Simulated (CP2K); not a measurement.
# AlNH4O2 (SMILES [NH2][Al]([OH])[OH]) at AM1

Aim: the energy change on altering one bond length of AlNH4O2 at AM1, from 2 runs. 

The results are computed with CP2K 2026.2.

2 further runs of the same task are left out: 2 set aside as unsound or not needed.

## Step 1: Starting point

AlNH4O2: 8 atoms, total charge 0, spin state singlet. SMILES: `[NH2][Al]([OH])[OH]`. The coordinates come from a PBE0-D4/def2-TZVP relaxation. This is one conformer, not always the lowest.

Bond lengths: N1–Al2 1.760 Å, Al2–O3 1.695 Å, Al2–O4 1.692 Å, N1–H5 1.005 Å, N1–H6 1.006 Å, O3–H7 0.954 Å, O4–H8 0.955 Å. Angles: N1–Al2–O3 123.6°, N1–Al2–O4 117.6°, O3–Al2–O4 118.8°, Al2–N1–H5 126.0°, Al2–N1–H6 123.5°, Al2–O3–H7 124.8°, Al2–O4–H8 122.2°, H5–N1–H6 110.5°.

## Step 2: The energy at AM1

File gas.inp:

```
&GLOBAL
  PROJECT_NAME gas
  RUN_TYPE ENERGY
  PRINT_LEVEL MEDIUM
&END
&FORCE_EVAL
  METHOD Quickstep
  &DFT
    CHARGE 0
    MULTIPLICITY 1
    &QS
      METHOD AM1
      EPS_DEFAULT 1.0E-10
      &SE
        &COULOMB
          CUTOFF [angstrom] 50
          RC_RANGE [angstrom] 0
        &END
        &EXCHANGE
          CUTOFF [angstrom] 50
          RC_RANGE [angstrom] 0
        &END
      &END
    &END
    &POISSON
      PERIODIC NONE
      POISSON_SOLVER ANALYTIC
    &END
    ! SCF settings
    &SCF
      SCF_GUESS ATOMIC
      EPS_SCF 1.0E-07
      MAX_SCF 30
      &OT ON
        MINIMIZER DIIS
        PRECONDITIONER FULL_ALL
      &END
      &OUTER_SCF
        EPS_SCF 1.0E-07
        MAX_SCF 10
      &END
    &END
    &PRINT
      &MOMENTS
        PERIODIC F
        REFERENCE COM
        MAX_MOMENT 1
      &END
      &MO_CUBES
        NLUMO 5
        NHOMO -1
        WRITE_CUBE F
      &END
      &HIRSHFELD OFF
      &END
    &END
  &END
  &SUBSYS
    &CELL
      ABC [angstrom] 11.7 12.6 9.2
      PERIODIC NONE
    &END
    &COORD
      N     -0.453400     1.370900     0.159000
      Al     0.021900    -0.314300    -0.015200
      O      1.569400    -0.806100    -0.500900
      O     -1.140100    -1.496100     0.324200
      H      0.132800     2.170000    -0.009000
      H     -1.372600     1.662000     0.447700
      H      2.287000    -0.213800    -0.712700
      H     -0.952800    -2.429800     0.251200
    &END
    &TOPOLOGY
      &CENTER_COORDINATES
      &END
    &END
  &END
&END
```

Command:

```bash
OMP_NUM_THREADS=1 cp2k.psmp -i gas.inp > gas.out 2>&1
```

Log:

```text
CP2K| version string:                                       CP2K version 2026.2
[...]
 GLOBAL| Method name                                                        CP2K
[...]
 GLOBAL| Run type                                                         ENERGY
[...]
                             - Atoms:                                          8
[...]
                             - Spherical basis functions:                     20
[...]
 Number of electrons:                                                         24
[...]
     1 OT DIIS     0.15E+00    0.0     0.46782788       -30.6849318438 -3.07E+01
[...]
     9 OT DIIS     0.15E+00    0.0     0.00000006       -35.1263616902 -5.13E-12
  *** SCF run converged in     9 steps ***
  Core-core repulsion energy [eV]:                           1304.47396159590539
  Core Hamiltonian energy [eV]:                             -1608.76165640386080
  Two-electron integral energy [eV]:                        -1303.09843325854422
  Electronic energy [eV]:                                   -2260.31087303313279
  Total energy [eV]:                                         -955.83691143722751
  Atomic reference energy [eV]:                               949.16333224351820
  Heat of formation [kcal/mol]:                              -153.89640439968298
[...]
 SE_DIPOLE| Moment [Debye]         -0.84496409      -1.49580060       0.23606410
 SE_DIPOLE| Derivative [a.u.]       0.00000000       0.00000000       0.00000000
 *** WARNING in qs_scf_post_se.F:140 :: Printing of MO cube files not ***
 *** implemented for Semi-Empirical method.                           ***
 ENERGY| Total FORCE_EVAL ( QS ) energy [hartree]            -35.126361690235342
[...]
```

Run time: 1.5 s. Hardware: 1 thread of Intel Xeon Platinum 8375C at 2.90GHz (Ice Lake), shared host; peak memory 0.19 GiB.

## Step 3: The distorted shape

File molecule.inp:

```
&GLOBAL
 PROJECT molecule
 RUN_TYPE ENERGY
 PRINT_LEVEL MEDIUM
&END GLOBAL

&FORCE_EVAL
 METHOD QUICKSTEP
 &DFT
  &QS
   METHOD AM1
   EPS_DEFAULT 1.0E-10
   &SE
    &COULOMB
     CUTOFF [angstrom] 50
     RC_RANGE [angstrom] 0
    &END COULOMB
    &EXCHANGE
     CUTOFF [angstrom] 50
     RC_RANGE [angstrom] 0
    &END EXCHANGE
   &END SE
  &END QS
  &POISSON
   PERIODIC NONE
   POISSON_SOLVER ANALYTIC
  &END POISSON
  &SCF
   SCF_GUESS ATOMIC
   EPS_SCF 1.0E-07
   MAX_SCF 30
   &OT
    MINIMIZER DIIS
    PRECONDITIONER FULL_ALL
   &END OT
   &OUTER_SCF
    EPS_SCF 1.0E-07
    MAX_SCF 10
   &END OUTER_SCF
  &END SCF
  &PRINT
   &MOMENTS
    PERIODIC F
    REFERENCE COM
    MAX_MOMENT 1
   &END MOMENTS
   &MO_CUBES
    NLUMO 5
    NHOMO -1
    WRITE_CUBE F
   &END MO_CUBES
   &HIRSHFELD OFF
   &END HIRSHFELD
  &END PRINT
 &END DFT
 &SUBSYS
  &CELL
   ABC 12.1 12.6 9.3
   PERIODIC NONE
  &END CELL
  &COORD
   N     -0.917641     1.518437     0.304707
   Al    -0.442341    -0.166763     0.130507
   O      1.569400    -0.806100    -0.500900
   O     -1.604341    -1.348563     0.469907
   H     -0.331441     2.317537     0.136707
   H     -1.836841     1.809537     0.593407
   H      2.287000    -0.213800    -0.712700
   H     -1.417041    -2.282263     0.396907
  &END COORD
  &TOPOLOGY
   &CENTER_COORDINATES
   &END CENTER_COORDINATES
  &END TOPOLOGY
 &END SUBSYS
&END FORCE_EVAL
```

Command:

```bash
OMP_NUM_THREADS=1 cp2k.psmp molecule.inp > molecule.out
```

Log:

```text
CP2K| version string:                                       CP2K version 2026.2
[...]
 GLOBAL| Method name                                                        CP2K
[...]
 GLOBAL| Run type                                                         ENERGY
[...]
                             - Atoms:                                          8
[...]
                             - Spherical basis functions:                     20
[...]
 Number of electrons:                                                         24
[...]
     1 OT DIIS     0.15E+00    0.0     0.48639621       -30.7253209802 -3.07E+01
[...]
    11 OT DIIS     0.15E+00    0.0     0.00000009       -35.0584675906 -4.89E-12
  *** SCF run converged in    11 steps ***
  Core-core repulsion energy [eV]:                           1230.37069007203831
  Core Hamiltonian energy [eV]:                             -1604.11008373102709
  Two-electron integral energy [eV]:                        -1160.50005074463775
  Electronic energy [eV]:                                   -2184.36010910334562
  Total energy [eV]:                                         -953.98941903130765
  Atomic reference energy [eV]:                               949.16333224351820
  Heat of formation [kcal/mol]:                              -111.29221402837672
[...]
 SE_DIPOLE| Moment [Debye]          1.03879772      -2.03960409      -0.35426954
 SE_DIPOLE| Derivative [a.u.]       0.00000000       0.00000000       0.00000000
 *** WARNING in qs_scf_post_se.F:140 :: Printing of MO cube files not ***
 *** implemented for Semi-Empirical method.                           ***
 ENERGY| Total FORCE_EVAL ( QS ) energy [hartree]            -35.058467590631338
[...]
```

Wall time 1.6 s (1 thread of Intel Xeon Platinum 8375C at 2.90GHz (Ice Lake), shared host); peak memory 0.19 GiB.

## Step 4: Summary of results

Level: AM1.

```
                                                          quantity            value
                                         first shape: total energy     -35.12636 Eh
                                        first shape: dipole moment           1.73 D
                                    first shape: heat of formation  -153.9 kcal/mol
                                     distorted shape: total energy     -35.05847 Eh
                                    distorted shape: dipole moment           2.32 D
                                distorted shape: heat of formation  -111.3 kcal/mol
energy change with the Al2–O3 bond stretched from 1.695 to 2.203 Å         1.847 eV
```

What this shows: With the Al2–O3 bond stretched from 1.695 to 2.203 Å the energy rises by 1.85 eV (43 kcal/mol). The first shape isn't relaxed at this level, so the change isn't measured from a minimum.
